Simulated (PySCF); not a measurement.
# C2H8AsB: NMR shifts at several levels of theory, part 2 of 2

PySCF 2.14.0. Atoms count from 0. Earlier steps stand in the parts before.

## 9. NMR shieldings: KT2/pcSseg-2

The job: settings as JSON, then the geometry in Å.

```
{"job": {"kind": "nmr", "xc": "KT2", "basis": "pcSseg-2", "pop": false}, "charge": 0, "multiplicity": 1}
B      2.609694    -0.324693     0.380982
As     0.938338     0.652149     0.715334
C     -0.506156    -0.393902    -0.131704
C     -1.852801     0.303512    -0.049104
H      3.645426     0.288223     0.286575
H      2.622299    -1.531260     0.454828
H      1.054154     1.821057    -0.243853
H     -0.520762    -1.352173     0.411383
H     -0.233710    -0.616458    -1.173378
H     -2.644862    -0.316964    -0.497854
H     -1.844921     1.264802    -0.586961
H     -2.138440     0.511020     0.993614
```

Level: GIAO KT2/pcSseg-2 NMR shielding, non-relativistic, gas phase.

Output:

```text
coarse grid: 42648 points
cycle   1  E = -2352.6060556949  dE = -8.300e-01  |g| = 6.497e-01  |ddm| = 2.216e+00
cycle   2  E = -2352.5347141831  dE =  7.134e-02  |g| = 7.085e-01  |ddm| = 8.220e-01
cycle   3  E = -2352.6498502490  dE = -1.151e-01  |g| = 2.233e-01  |ddm| = 6.323e-01
cycle   4  E = -2352.6625758111  dE = -1.273e-02  |g| = 6.939e-02  |ddm| = 2.136e-01
cycle   5  E = -2352.6640155170  dE = -1.440e-03  |g| = 1.580e-02  |ddm| = 6.763e-02
cycle   6  E = -2352.6640669530  dE = -5.144e-05  |g| = 7.077e-03  |ddm| = 1.979e-02
cycle   7  E = -2352.6640851157  dE = -1.816e-05  |g| = 2.523e-03  |ddm| = 9.049e-03
cycle   8  E = -2352.6640865893  dE = -1.474e-06  |g| = 3.503e-04  |ddm| = 2.014e-03
final grid: 89680 points
cycle   9  E = -2352.6640765393  dE = -8.750e-08  |g| = 4.540e-04  |ddm| = 3.573e-03
cycle  10  E = -2352.6640763981  dE =  1.412e-07  |g| = 7.865e-04  |ddm| = 1.076e-03
cycle  11  E = -2352.6640765962  dE = -1.981e-07  |g| = 1.500e-04  |ddm| = 7.654e-04
cycle  12  E = -2352.6640766039  dE = -7.690e-09  |g| = 3.361e-05  |ddm| = 1.618e-04
cycle  13  E = -2352.6640766042  dE = -2.410e-10  |g| = 5.223e-06  |ddm| = 2.407e-05
converged SCF energy = -2352.6640766042

GIAO shielding tensors (ppm)
atom      isotropic    diamagn.    paramagn.     s11        s22        s33       span
  0 B        3.976     191.887    -187.911   -115.290     -6.410    133.628    248.918
  1 As    1432.807    2883.651   -1450.844   1162.073   1452.510   1683.838    521.765
  2 C      161.941     242.687     -80.747    140.335    166.411    179.076     38.742
  3 C      164.557     238.616     -74.060    150.145    158.727    184.798     34.654
  4 H       22.135      28.101      -5.966     12.004     26.380     28.019     16.015
  5 H       22.149      29.296      -7.147     11.358     26.520     28.568     17.210
  6 H       26.694      30.344      -3.650     20.275     23.926     35.883     15.609
  7 H       29.287      31.065      -1.778     24.084     28.166     35.612     11.528
  8 H       28.436      31.267      -2.831     22.173     28.428     34.707     12.533
  9 H       29.670      27.827       1.842     24.716     27.028     37.266     12.550
 10 H       30.185      29.429       0.756     25.712     28.938     35.906     10.194
 11 H       29.874      28.859       1.015     26.215     28.255     35.151      8.937
```

It took 76 s on 1 thread of Arm Neoverse N1, shared host; peak memory 0.82 GiB.

This run: δ C2 20.3, C3 17.7, B0 94.3, As1 495, H4 9.04, H6 4.48 ppm (means over like atoms).

## 10. Nuclear shieldings: KT3/pcSseg-2

Settings changed since step 9:

```diff
@@ -1,2 +1,2 @@
-{"job": {"kind": "nmr", "xc": "KT2", "basis": "pcSseg-2", "pop": false}, "charge": 0, "multiplicity": 1}
+{"job": {"kind": "nmr", "xc": "KT3", "basis": "pcSseg-2", "pop": false}, "charge": 0, "multiplicity": 1}
 B      2.609694    -0.324693     0.380982
```

Method: GIAO KT3/pcSseg-2 NMR shielding, non-relativistic, gas phase.

Output:

```text
coarse grid: 42648 points
cycle   1  E = -2351.9265367329  dE = -8.540e-01  |g| = 6.320e-01  |ddm| = 2.208e+00
cycle   2  E = -2351.8545798014  dE =  7.196e-02  |g| = 6.875e-01  |ddm| = 8.912e-01
cycle   3  E = -2351.9712558697  dE = -1.167e-01  |g| = 2.171e-01  |ddm| = 6.595e-01
cycle   4  E = -2351.9832043738  dE = -1.195e-02  |g| = 6.864e-02  |ddm| = 2.009e-01
cycle   5  E = -2351.9846083994  dE = -1.404e-03  |g| = 1.549e-02  |ddm| = 6.709e-02
cycle   6  E = -2351.9846603414  dE = -5.194e-05  |g| = 8.299e-03  |ddm| = 2.237e-02
cycle   7  E = -2351.9846845796  dE = -2.424e-05  |g| = 2.182e-03  |ddm| = 9.399e-03
cycle   8  E = -2351.9846854995  dE = -9.199e-07  |g| = 3.543e-04  |ddm| = 1.686e-03
final grid: 89680 points
cycle   9  E = -2351.9846886094  dE = -1.514e-07  |g| = 3.760e-04  |ddm| = 3.985e-03
cycle  10  E = -2351.9846885642  dE =  4.526e-08  |g| = 5.343e-04  |ddm| = 8.373e-04
cycle  11  E = -2351.9846886506  dE = -8.647e-08  |g| = 1.150e-04  |ddm| = 5.063e-04
cycle  12  E = -2351.9846886543  dE = -3.627e-09  |g| = 3.031e-05  |ddm| = 1.136e-04
cycle  13  E = -2351.9846886545  dE = -2.592e-10  |g| = 6.975e-06  |ddm| = 2.932e-05
converged SCF energy = -2351.9846886545

GIAO shielding tensors (ppm)
atom      isotropic    diamagn.    paramagn.     s11        s22        s33       span
  0 B        7.256     190.690    -183.434   -108.772     -1.684    132.225    240.997
  1 As    1435.101    2884.319   -1449.218   1189.953   1445.915   1669.435    479.483
  2 C      160.519     241.086     -80.567    139.560    164.941    177.056     37.495
  3 C      163.220     239.176     -75.956    149.536    157.257    182.867     33.331
  4 H       22.569      28.385      -5.816     12.709     26.692     28.305     15.595
  5 H       22.597      29.570      -6.973     12.092     26.834     28.864     16.772
  6 H       27.107      31.239      -4.132     20.625     24.399     36.297     15.672
  7 H       29.539      30.942      -1.403     24.391     28.382     35.843     11.451
  8 H       28.665      31.192      -2.527     22.505     28.597     34.893     12.389
  9 H       29.851      27.685       2.165     25.017     27.222     37.313     12.295
 10 H       30.362      29.602       0.760     25.944     29.133     36.009     10.066
 11 H       30.063      28.920       1.142     26.417     28.475     35.296      8.879
```

Wall time 78 s (1 thread of Arm Neoverse N1, shared host); peak memory 0.82 GiB.

In short: δ C2 20.8, C3 18.1, B0 91.4, As1 465, H4 8.77, H6 4.25 ppm (means over like atoms).

## 11. NMR shieldings: B97-D/pcSseg-2

Settings changed since step 10:

```diff
@@ -1,2 +1,2 @@
-{"job": {"kind": "nmr", "xc": "KT3", "basis": "pcSseg-2", "pop": false}, "charge": 0, "multiplicity": 1}
+{"job": {"kind": "nmr", "xc": "B97-D", "basis": "pcSseg-2", "pop": false}, "charge": 0, "multiplicity": 1}
 B      2.609694    -0.324693     0.380982
```

Level: GIAO B97-D/pcSseg-2 NMR shielding, non-relativistic, gas phase.

Output:

```text
coarse grid: 42648 points
cycle   1  E = -2342.8047801525  dE = -8.769e-01  |g| = 8.247e-01  |ddm| = 2.267e+00
cycle   2  E = -2342.7251675073  dE =  7.961e-02  |g| = 8.715e-01  |ddm| = 8.225e-01
cycle   3  E = -2342.8495646784  dE = -1.244e-01  |g| = 2.710e-01  |ddm| = 6.496e-01
cycle   4  E = -2342.8670277926  dE = -1.746e-02  |g| = 8.089e-02  |ddm| = 2.362e-01
cycle   5  E = -2342.8687706313  dE = -1.743e-03  |g| = 2.045e-02  |ddm| = 7.107e-02
cycle   6  E = -2342.8688811027  dE = -1.105e-04  |g| = 7.580e-03  |ddm| = 2.416e-02
cycle   7  E = -2342.8689017200  dE = -2.062e-05  |g| = 3.006e-03  |ddm| = 9.768e-03
cycle   8  E = -2342.8689038880  dE = -2.168e-06  |g| = 4.549e-04  |ddm| = 2.248e-03
final grid: 89680 points
cycle   9  E = -2342.8689102827  dE = -2.452e-07  |g| = 5.258e-04  |ddm| = 4.335e-03
cycle  10  E = -2342.8689101872  dE =  9.550e-08  |g| = 7.730e-04  |ddm| = 9.520e-04
cycle  11  E = -2342.8689103483  dE = -1.611e-07  |g| = 1.344e-04  |ddm| = 6.320e-04
cycle  12  E = -2342.8689103540  dE = -5.688e-09  |g| = 3.859e-05  |ddm| = 1.486e-04
cycle  13  E = -2342.8689103545  dE = -4.261e-10  |g| = 9.740e-06  |ddm| = 3.581e-05
converged SCF energy = -2342.8689103545

GIAO shielding tensors (ppm)
atom      isotropic    diamagn.    paramagn.     s11        s22        s33       span
  0 B        2.920     191.462    -188.541   -114.341     -6.228    129.329    243.670
  1 As    1355.275    2881.806   -1526.531   1098.399   1365.836   1601.590    503.191
  2 C      156.956     242.655     -85.699    135.170    162.210    173.488     38.318
  3 C      160.964     239.244     -78.280    147.201    155.369    180.321     33.119
  4 H       22.543      28.803      -6.260     12.533     26.790     28.305     15.772
  5 H       22.554      29.712      -7.159     11.877     26.911     28.874     16.997
  6 H       27.064      30.769      -3.705     20.583     24.407     36.203     15.620
  7 H       29.557      31.231      -1.674     24.485     28.478     35.708     11.222
  8 H       28.723      31.480      -2.757     22.689     28.714     34.767     12.077
  9 H       29.905      27.978       1.927     25.155     27.296     37.264     12.110
 10 H       30.377      29.499       0.878     26.011     29.170     35.951      9.940
 11 H       30.071      28.925       1.146     26.455     28.518     35.240      8.785
```

It took 78 s on 1 thread of Arm Neoverse N1, shared host; peak memory 0.82 GiB.

This run: δ C2 22.1, C3 18.1, B0 93.4, As1 486, H4 8.85, H6 4.33 ppm (means over like atoms).

## 12. NMR shieldings: B3LYP/pcSseg-2

Settings changed since step 11:

```diff
@@ -1,2 +1,2 @@
-{"job": {"kind": "nmr", "xc": "B97-D", "basis": "pcSseg-2", "pop": false}, "charge": 0, "multiplicity": 1}
+{"job": {"kind": "nmr", "xc": "B3LYP", "basis": "pcSseg-2", "pop": false}, "charge": 0, "multiplicity": 1}
 B      2.609694    -0.324693     0.380982
```

Level: GIAO B3LYP/pcSseg-2 NMR shielding, non-relativistic, gas phase.

Output:

```text
coarse grid: 42648 points
cycle   1  E = -2341.8103927687  dE = -8.362e-01  |g| = 9.701e-01  |ddm| = 2.233e+00
cycle   2  E = -2341.7845324332  dE =  2.586e-02  |g| = 9.326e-01  |ddm| = 6.036e-01
cycle   3  E = -2341.8594966386  dE = -7.496e-02  |g| = 1.634e-01  |ddm| = 3.986e-01
cycle   4  E = -2341.8637034846  dE = -4.207e-03  |g| = 5.103e-02  |ddm| = 1.342e-01
cycle   5  E = -2341.8644246120  dE = -7.211e-04  |g| = 8.715e-03  |ddm| = 3.943e-02
cycle   6  E = -2341.8644413176  dE = -1.671e-05  |g| = 2.377e-03  |ddm| = 8.667e-03
cycle   7  E = -2341.8644430656  dE = -1.748e-06  |g| = 8.459e-04  |ddm| = 2.869e-03
final grid: 89680 points
cycle   8  E = -2341.8644364897  dE =  1.334e-07  |g| = 1.214e-03  |ddm| = 3.433e-03
cycle   9  E = -2341.8644358756  dE =  6.141e-07  |g| = 1.886e-03  |ddm| = 2.430e-03
cycle  10  E = -2341.8644369240  dE = -1.048e-06  |g| = 1.395e-04  |ddm| = 1.504e-03
cycle  11  E = -2341.8644369282  dE = -4.165e-09  |g| = 1.264e-05  |ddm| = 8.733e-05
cycle  12  E = -2341.8644369282  dE = -4.093e-11  |g| = 6.363e-06  |ddm| = 1.560e-05
converged SCF energy = -2341.8644369282

GIAO shielding tensors (ppm)
atom      isotropic    diamagn.    paramagn.     s11        s22        s33       span
  0 B       -6.915     189.808    -196.723   -133.856    -16.640    129.753    263.608
  1 As    1379.747    2878.512   -1498.765   1107.806   1400.919   1630.516    522.710
  2 C      159.809     240.239     -80.430    138.575    164.248    176.603     38.028
  3 C      161.864     236.346     -74.483    148.310    156.351    180.930     32.620
  4 H       22.312      28.809      -6.497     11.874     26.684     28.376     16.502
  5 H       22.331      29.487      -7.156     11.213     26.781     28.999     17.786
  6 H       27.146      30.551      -3.405     20.560     24.456     36.422     15.861
  7 H       29.663      31.080      -1.417     24.507     28.408     36.075     11.569
  8 H       28.840      31.213      -2.373     22.762     28.705     35.053     12.291
  9 H       29.918      28.230       1.688     25.063     27.278     37.414     12.351
 10 H       30.405      29.383       1.021     25.903     29.165     36.146     10.243
 11 H       30.087      28.877       1.209     26.353     28.499     35.408      9.054
```

Run time: 63 s. Hardware: 1 thread of Arm Neoverse N1, shared host; peak memory 1.1 GiB.

Key values: δ C2 19.4, C3 17.3, B0 103.3, As1 486, H4 9.07, H6 4.24 ppm (means over like atoms).

## 13. Comparing the runs: NMR shifts

Shifts (ppm) of some atoms, chosen among heavy atoms and hydrogens apart, means over like atoms, with basis size and wall time:

| run | C3 | C2 | H4 | H6 | H7 | B0 | As1 | functions | time |
| --- | --- | --- | --- | --- | --- | --- | --- | --- | --- |
| HF/pcSseg-2 | 16.2 | 10.7 | 8.72 | 3.69 | 1.70 | 97.5 | 352 | 283 | 45 s |
| LDA/pcSseg-2 | 15.7 | 21.7 | 9.68 | 4.99 | 2.40 | 109.7 | 597 | 283 | 66 s |
| PBE/pcSseg-2 | 17.2 | 21.5 | 9.31 | 4.58 | 2.30 | 101.6 | 524 | 283 | 78 s |
| BLYP/pcSseg-2 | 18.0 | 22.6 | 9.07 | 4.38 | 2.27 | 101.8 | 523 | 283 | 77 s |
| BP86/pcSseg-2 | 17.4 | 21.5 | 9.24 | 4.53 | 2.28 | 100.3 | 514 | 283 | 73 s |
| OPBE/pcSseg-2 | 17.1 | 20.7 | 9.19 | 4.52 | 2.27 | 94.2 | 477 | 283 | 72 s |
| KT2/pcSseg-2 | 17.7 | 20.3 | 9.04 | 4.48 | 2.32 | 94.3 | 495 | 283 | 76 s |
| KT3/pcSseg-2 | 18.1 | 20.8 | 8.77 | 4.25 | 2.25 | 91.4 | 465 | 283 | 78 s |
| B97-D/pcSseg-2 | 18.1 | 22.1 | 8.85 | 4.33 | 2.26 | 93.4 | 486 | 283 | 78 s |
| B3LYP/pcSseg-2 | 17.3 | 19.4 | 9.07 | 4.24 | 2.14 | 103.3 | 486 | 283 | 63 s |

## 14. Summary of results

What follows sums up all 2 parts.

| quantity | value |
| --- | --- |
| point group | C1 |
| rotational constants (main isotopes) | 12.40, 2.63, 2.29 GHz |
| ¹³C shifts against TMS (HF/pcSseg-2) | 16.2, 10.7 ppm |
| ¹H shifts against TMS (HF/pcSseg-2, means over atoms taken as alike) | 8.72, 3.69, 1.70, 1.21 ppm |
| ¹¹B shifts against BF3·OEt2 (HF/pcSseg-2) | 97.5 ppm |
| ⁷⁵As shifts against AsH3 (HF/pcSseg-2) | 352 ppm |
| range of the shift of As1 | 352 to 597 ppm |

What this shows: Single values in the summary come from the first run of each kind that ended normally (HF/pcSseg-2), which need not be the best level. The optimisation took 6 steps and gained 0.180 eV; among the close pairs (by a distance rule), B0–H5 changed most, from 1.142 to 1.209 Å. No frequency check was run at this level, so the end point may be a saddle. At HF/pcSseg-2: The widest tensor belongs to As1: span 382 ppm, with a paramagnetic part of -1260 ppm. In ppm, As1 moves most: its shift spreads over 245 ppm, from 352 (HF/pcSseg-2) to 597 (LDA/pcSseg-2). Spin-orbit coupling is left out, which matters for shieldings and couplings at and beside the heavy atoms.
